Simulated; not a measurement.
# Si2Ge2H: the cost of one run

Program: an electronic-structure code. Level of theory: DFT PBE+D3(BJ), scalar-relativistic, plane waves, PAW. These are calculated values, not measurements.

8 further runs of the same task are left out: 8 set aside as unsound or not needed. Runs told in other sessions of the task aren't counted.

**1. Starting point**

Symmetry: Cm, No. 8, monoclinic system. Conventional cell: a = 13.582 Å, b = 7.841 Å, c = 18.588 Å, α = 90.00°, β = 90.00°, γ = 90.00°. Si (site symmetry m) is surrounded by 3 Ge at 2.34 Å. Around Si (site symmetry 1) lie 3 Ge at 2.34 Å. Around Ge (site symmetry m) lie 3 Si at 2.34 Å. Around Ge (site symmetry 1) lie 3 Si at 2.34 Å. Ge (site symmetry m) has 2 H at 1.76 to 2.40 Å and 3 Si at 2.34 Å in its first shell of neighbours. H (site symmetry m) has 1 H at 1.18 Å and 1 Si at 1.22 Å in its first shell of neighbours. H (site symmetry m) has 1 H at 1.18 Å and 1 Ge at 1.76 Å in its first shell of neighbours.

Coordinates:

```xyz
10
Lattice="7.8413 0.0000 0.0000 -3.9207 6.7908 0.0000 0.0000 0.0000 18.5880" Properties=species:S:1:pos:R:3 pbc="T T T"
Si    0.0000    2.2636    4.5880
Si   -1.9603    5.6590    4.5880
Si    3.9207    2.2636    4.5880
Si    1.9603    5.6590    4.5880
Ge    1.9603    1.1318    4.0000
Ge    0.0000    4.5272    4.0000
Ge    5.8810    1.1318    4.0000
Ge    3.9207    4.5272    4.0000
H     2.4291    5.3883    5.6780
H     3.4519    4.7978    5.6780
```

This is the geometry of the first run shown, built on a cell relaxed beforehand with the same method.

**2. The scan**

Atoms count from 1 in the order of the input.

H2 lies flat over one site of a rigid substrate while its bond length and height are varied.

- distance H9-H10: 8 values from 0.650 to 2.650 Å
- height of the H2 axis above the plane of Si1: 9 values from 0.45 to 3.60 Å

Nothing else is relaxed. Points are written as (first, second).

**3. The run at (1.181 Å, 1.09 Å)**

A dipole layer in the vacuum cancels the field that periodic copies would set up if the slab's two faces differ.

input.yaml

```yaml
crystal:
  lattice:
    - [7.8413017966, -1.0e-10, 0.0]
    - [-3.9206508982, 6.7907665546, 0.0]
    - [0.0, 0.0, 18.5880098198]
  atoms:
    - { symbol: Si, position: [0.1666666667, 0.3333333333, 0.2468263071] }
    - { symbol: Si, position: [0.1666666667, 0.8333333333, 0.2468263071] }
    - { symbol: Si, position: [0.6666666667, 0.3333333333, 0.2468263071] }
    - { symbol: Si, position: [0.6666666667, 0.8333333333, 0.2468263071] }
    - { symbol: Ge, position: [0.3333333333, 0.1666666667, 0.2151924837] }
    - { symbol: Ge, position: [0.3333333333, 0.6666666667, 0.2151924837] }
    - { symbol: Ge, position: [0.8333333333, 0.1666666667, 0.2151924837] }
    - { symbol: Ge, position: [0.8333333333, 0.6666666667, 0.2151924837] }
    - { symbol: H, position: [0.7065218451, 0.7934781549, 0.3054662589] }
    - { symbol: H, position: [0.7934781549, 0.7065218451, 0.3054662589] }
basis:
  ecutwfc: 420
kpoints:
  mp_grid: { grid: [6, 6, 1] }
hamiltonian:
  xc: pbe
  pseudopotentials: { kind: paw, paw: { folder: soft_1 } }
  dispersion: d3bj
scf:
  occupations: { method: gaussian, width: 0.1 }
output:
  forces: true
  eigenvalues: true
efield:
  axis: 3
  dipole_correction: true
  ramp_width: 0.04
```

On the command line:

```
> dft run input.yaml --threads 1 --pin off --max-ram 3072MiB --backend cpu --events-out ev --progress --plain --runs-dir out
```

Q: Estimate wall time and peak memory on 1 thread of Intel Xeon 6975P-C (Granite Rapids), shared host.

About 29 s, with a peak of 1 GiB.
